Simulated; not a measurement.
**The first electron to leave Zn¹⁰⁺**

Zn¹⁰⁺ stands in [Ar] 3d(3/2: 2, 5/2: 0). From which sub-shell is an electron easiest to take? Each removal is a run of its own. The parent's configuration is the lowest that an earlier search found at this level.

Program: a radial shooting solver on a logarithmic mesh, Libxc functionals. Level of theory: Dirac Kohn-Sham, relativistic LDA (MacDonald-Vosko exchange, VWN5 correlation), spin-unpolarised, spherical densities, finite nucleus. These are calculated values, not measurements, unless marked.

2 further runs of the same task are left out: 2 set aside as unsound or not needed.

## (1) Starting point

```
element            : zinc (Z = 30)
charge             : +10
electrons          : 20
configuration      : [Ar] 3d(3/2: 2, 5/2: 0)
nuclear rms radius : 3.9283 fm
```

In the logs a row gives level, spin channel, occupation and eigenvalue; Etot, Ekin, Encl (electron-nucleus), Eh (Hartree) and Exc are energies, all in hartree; err is the last residual, it the number of iterations.

A shell typed twice in an input gives the lower j, then the higher j.

## (2) The parent, Zn¹⁰⁺

The parent was computed earlier with the same settings: E = -1752.124258 hartree. Its outer levels (eV):

| level | occupation | energy (eV) |
| --- | --- | --- |
| 2s1/2 | 2 | -1436.5 |
| 2p1/2 | 2 | -1300.9 |
| 2p3/2 | 4 | -1277.1 |
| 3s1/2 | 2 | -375.58 |
| 3p1/2 | 2 | -331.37 |
| 3p3/2 | 4 | -327.37 |
| 3d3/2 | 2 | -254.50 |
| 3d5/2 | 0 | -253.82 |

## (3) Remove 3d3/2: [Ar] 3d(3/2: 1, 5/2: 0)

Settings of this run:

```text
Z 30
configuration [Ar] 3d1 3d0
relativity Dirac
functional lda_x_rel,vwn5
spin unpolarised
j_filling energy
nucleus finite rms 3.9283 fm
c 137.035999084
```

What it wrote:

```text
1s1/2   1   2.0000        -360.04229908
2s1/2   1   2.0000         -54.43954205
2p1/2   1   2.0000         -49.46133559
2p3/2   1   4.0000         -48.58949393
3s1/2   1   2.0000         -15.10927070
3p1/2   1   2.0000         -13.48628241
3p3/2   1   4.0000         -13.33309003
3d3/2   1   1.0000         -10.69447976
3d5/2   1   0.0000         -10.66783750
Etot -1742.1057901166798
Ekin 1772.4152762545077
Encl -3973.8984059227796
Eh 516.1109933698513
Exc -56.7336538182592
err 3.654623365301075e-09
it 13
```

E − E(parent) = 272.62 eV.

## (4) Remove 3p3/2: [Ne] 3s2 3p(1/2: 2, 3/2: 3) 3d(3/2: 2, 5/2: 0)

Input: that of step 3 with these lines changed.

```diff
@@ -1,3 +1,3 @@
 Z 30
-configuration [Ar] 3d1 3d0
+configuration [Ne] 3s2 3p2 3p3 3d2 3d0
 relativity Dirac
```

What it wrote:

```text
1s1/2   1   2.0000        -360.16888448
2s1/2   1   2.0000         -54.37120724
2p1/2   1   2.0000         -49.41501879
2p3/2   1   4.0000         -48.54088577
3s1/2   1   2.0000         -15.08009388
3p1/2   1   2.0000         -13.45798735
3p3/2   1   3.0000         -13.30543759
3d3/2   1   2.0000         -10.65059011
3d5/2   1   0.0000         -10.62418558
Etot -1739.4590205460195
Ekin 1769.7574327595921
Encl -3969.088225263441
Eh 516.5423847472421
Exc -56.670612789412544
err 2.859143977227751e-10
it 14
```

E − E(parent) = 344.64 eV.

## (5) Remove 3p1/2: [Ne] 3s2 3p(1/2: 1, 3/2: 4) 3d(3/2: 2, 5/2: 0)

Input: that of step 4 with these lines changed.

```diff
@@ -1,3 +1,3 @@
 Z 30
-configuration [Ne] 3s2 3p2 3p3 3d2 3d0
+configuration [Ne] 3s2 3p1 3p4 3d2 3d0
 relativity Dirac
```

What it wrote:

```text
1s1/2   1   2.0000        -360.19082539
2s1/2   1   2.0000         -54.38433247
2p1/2   1   2.0000         -49.42867373
2p3/2   1   4.0000         -48.55444825
3s1/2   1   2.0000         -15.08592165
3p1/2   1   1.0000         -13.46396926
3p3/2   1   4.0000         -13.31131827
3d3/2   1   2.0000         -10.65710101
3d5/2   1   0.0000         -10.63066838
Etot -1739.3064201691566
Ekin 1769.2923397685336
Encl -3968.2748661181995
Eh 516.3319766927607
Exc -56.655870512251354
err 2.832990807048365e-10
it 14
```

E − E(parent) = 348.79 eV.

## (6) Remove 3s1/2: [Ne] 3s1 3p6 3d(3/2: 2, 5/2: 0)

Input: that of step 5 with these lines changed.

```diff
@@ -1,3 +1,3 @@
 Z 30
-configuration [Ne] 3s2 3p1 3p4 3d2 3d0
+configuration [Ne] 3s1 3p6 3d2 3d0
 relativity Dirac
```

What it wrote:

```text
1s1/2   1   2.0000        -360.14327630
2s1/2   1   2.0000         -54.36312284
2p1/2   1   2.0000         -49.39832590
2p3/2   1   4.0000         -48.52477162
3s1/2   1   1.0000         -15.08287821
3p1/2   1   2.0000         -13.45977986
3p3/2   1   4.0000         -13.30728223
3d3/2   1   2.0000         -10.65395124
3d5/2   1   0.0000         -10.62756798
Etot -1737.6838946134703
Ekin 1767.6071689239113
Encl -3965.3231382983486
Eh 516.6870146555273
Exc -56.654939894560485
err 2.846609510998668e-10
it 14
```

E − E(parent) = 392.94 eV.

## (7) What came out

| case | final configuration | Δ-SCF (eV) | −ε of the level emptied (eV) |
| --- | --- | --- | --- |
| remove 3d3/2 | [Ar] 3d(3/2: 1, 5/2: 0) | 272.62 | 254.50 |
| remove 3p3/2 | [Ne] 3s2 3p(1/2: 2, 3/2: 3) 3d(3/2: 2, 5/2: 0) | 344.64 | 327.37 |
| remove 3p1/2 | [Ne] 3s2 3p(1/2: 1, 3/2: 4) 3d(3/2: 2, 5/2: 0) | 348.79 | 331.37 |
| remove 3s1/2 | [Ne] 3s1 3p6 3d(3/2: 2, 5/2: 0) | 392.94 | 375.58 |

In words: Removal from 3d3/2 costs least (272.62 eV), ahead of 3p3/2 (344.64 eV). 3d3/2 is also the highest occupied level of the parent. NIST lists 274.4 eV (semi-empirical), between the same two configurations. Spin polarisation and multiplet splitting are left out, so open shells lie too high by an amount that depends on their filling.

Cost: 5 timed runs behind this took 0.09 to 0.1 s of wall time each (median 0.1 s), on one thread (processor not recorded).
